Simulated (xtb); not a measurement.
**C2F6S (bis(trifluoromethyl) sulfide) at GFN1-xTB**

Aim: a geometry optimisation of C2F6S (bis(trifluoromethyl) sulfide). 

The results are computed with xtb 6.7.1.

2 further runs of the same task are left out: 2 set aside as unsound or not needed.

## Step 1: The system as given

C2F6S has 9 atoms, charge 0, and is taken as a singlet. SMILES: `FC(F)(F)SC(F)(F)F`. The shape is that of a GFN2-xTB optimisation. The run starts from this shape.

Bond lengths: F1–C2 1.325 Å, C2–F3 1.325 Å, C2–F4 1.321 Å, C2–S5 1.851 Å, S5–C6 1.851 Å, C6–F7 1.325 Å, C6–F8 1.322 Å, C6–F9 1.324 Å. Some angles: F1–C2–F3 108.0°, F1–C2–F4 108.6°, F1–C2–S5 111.8°, F3–C2–F4 108.5°, F3–C2–S5 111.7°, F4–C2–S5 108.2°, C2–S5–C6 98.1°, S5–C6–F7 111.8°, S5–C6–F8 108.1°, S5–C6–F9 111.7°.

## Step 2: A geometry optimisation at GFN1-xTB

Input file start.xyz:

```xyz
9
C2F6S
F      1.47126000    -0.71335000     0.85742000
C      1.20135000    -0.57175000    -0.43188000
F      0.53702000    -1.64566000    -0.83191000
F      2.34153000    -0.51250000    -1.09665000
S      0.25598000     0.98361000    -0.76794000
C     -1.17702000     0.66465000     0.35927000
F     -1.77355000    -0.48497000     0.08199000
F     -2.05162000     1.64245000     0.19960000
F     -0.80495000     0.63754000     1.63010000
```

The run is started by

```console
$ xtb start.xyz -o vtight --gfn 1 > out.txt
```

Standard output:

```text
* xtb version 6.7.1
[...]
          :  # basis functions                  42          :
[...]
          :  # electrons                        56          :
[...]
          :  Hamiltonian                  GFN1-xTB          :
[...]
          :  net charge                          0          :
          :  unpaired electrons                  0          :
[...]
   *** convergence criteria satisfied after 8 iterations ***
[...]
   *** GEOMETRY OPTIMIZATION CONVERGED AFTER 31 ITERATIONS ***
[...]
   *** convergence criteria satisfied after 3 iterations ***
[...]
         ::                     SUMMARY                     ::
         :::::::::::::::::::::::::::::::::::::::::::::::::::::
         :: total energy             -38.787588793868 Eh    ::
         :: gradient norm              0.000025400409 Eh/a0 ::
         :: HOMO-LUMO gap              5.993694930963 eV    ::
         ::.................................................::
         :: SCC energy               -38.860175181137 Eh    ::
         :: -> electrostatic           0.120326505359 Eh    ::
         :: repulsion energy           0.075539407935 Eh    ::
         :: dispersion energy         -0.002953020667 Eh    ::
         :: halogen bond corr.         0.000000000000 Eh    ::
         :: add. restraining           0.000000000000 Eh    ::
         :: total charge              -0.000000000000 e     ::
         :::::::::::::::::::::::::::::::::::::::::::::::::::::
[...]
        28        2.0000           -0.5023718             -13.6702 (HOMO)
        29                         -0.2821076              -7.6765 (LUMO)
[...]
     #   Z sym  total        # sym  WBO       # sym  WBO       # sym  WBO
 ---------------------------------------------------------------------------
     1   9 F    1.091 --     2 C    0.952
     2   6 C    3.792 --     4 F    0.958     1 F    0.952     3 F    0.952
                             5 S    0.915
     3   9 F    1.091 --     2 C    0.952
     4   9 F    1.094 --     2 C    0.958
     5  16 S    2.078 --     2 C    0.915     6 C    0.915
     6   6 C    3.792 --     8 F    0.958     7 F    0.952     9 F    0.952
                             5 S    0.915
     7   9 F    1.091 --     6 C    0.952
     8   9 F    1.094 --     6 C    0.958
     9   9 F    1.091 --     6 C    0.952
 ---------------------------------------------------------------------------
[...]
          | TOTAL ENERGY              -38.787588793868 Eh   |
          | GRADIENT NORM               0.000025400409 Eh/α |
          | HOMO-LUMO GAP               5.993694930963 eV   |
           -------------------------------------------------
[...]
```

Standard error:

```text
normal termination of xtb
```

It also wrote xtbopt.xyz:

```text
9
 energy: -38.787588793868 gnorm: 0.000025400409 xtb: 6.7.1
F            1.51332876983268       -0.70487665757635        0.85479519889848
C            1.19735383213312       -0.56744465037645       -0.42553777088895
F            0.54824100226800       -1.66068382415953       -0.80266502152070
F            2.31547908731268       -0.48031986893532       -1.12825056778007
S            0.24269672813704        0.93962716464666       -0.73930299562963
C           -1.17387049378449        0.65836822275245        0.35400158468914
F           -1.81578154686944       -0.46545234994494        0.06596994397716
F           -2.00726027533051        1.67331508987906        0.18985916678527
F           -0.82018710369906        0.60748687371443        1.63113046146930
```

Wall time 0.62 s (1 thread of Intel Xeon Platinum 8259CL at 2.50GHz (Skylake/Cascade Lake), shared host).

Steps, from the record of the run:

```csv
step,energy from the first frame kept (eV)
0,0.0000
2,-0.0305
4,-0.0309
6,-0.0310
8,-0.0310
10,-0.0310
12,-0.0310
14,-0.0310
16,-0.0310
18,-0.0310
20,-0.0311
22,-0.0311
24,-0.0311
26,-0.0311
28,-0.0311
30,-0.0311
```

After the run. Bond lengths: F1–C2 1.326 Å, C2–F3 1.326 Å, C2–F4 1.323 Å, C2–S5 1.811 Å, S5–C6 1.811 Å, C6–F7 1.326 Å, C6–F8 1.323 Å, C6–F9 1.326 Å. Some angles: F1–C2–F3 107.8°, F1–C2–F4 108.6°, F1–C2–S5 112.3°, F3–C2–F4 108.5°, F3–C2–S5 112.2°, F4–C2–S5 107.4°, C2–S5–C6 100.3°, S5–C6–F7 112.3°, S5–C6–F8 107.4°, S5–C6–F9 112.2°.

## Step 3: Outcome

Level: GFN1-xTB.

| quantity | value |
| --- | --- |
| total energy at the end | -38.78759 Eh |
| dipole moment | 1.13 D |
| HOMO energy | -13.67 eV |
| LUMO energy | -7.68 eV |
| HOMO–LUMO gap | 5.99 eV |
| dispersion energy | -7.75 kJ/mol |

At the final geometry: Bond lengths: F1–C2 1.326 Å, C2–F3 1.326 Å, C2–F4 1.323 Å, C2–S5 1.811 Å, S5–C6 1.811 Å, C6–F7 1.326 Å, C6–F8 1.323 Å, C6–F9 1.326 Å. Some angles: F1–C2–F3 107.8°, F1–C2–F4 108.6°, F1–C2–S5 112.3°, F3–C2–F4 108.5°, F3–C2–S5 112.2°, F4–C2–S5 107.4°, C2–S5–C6 100.3°, S5–C6–F7 112.3°, S5–C6–F8 107.4°, S5–C6–F9 112.2°. The optimisation took 31 steps and changed the energy by -0.031 eV. Mulliken charges run from -0.22 on F1 to +0.69 on C2.
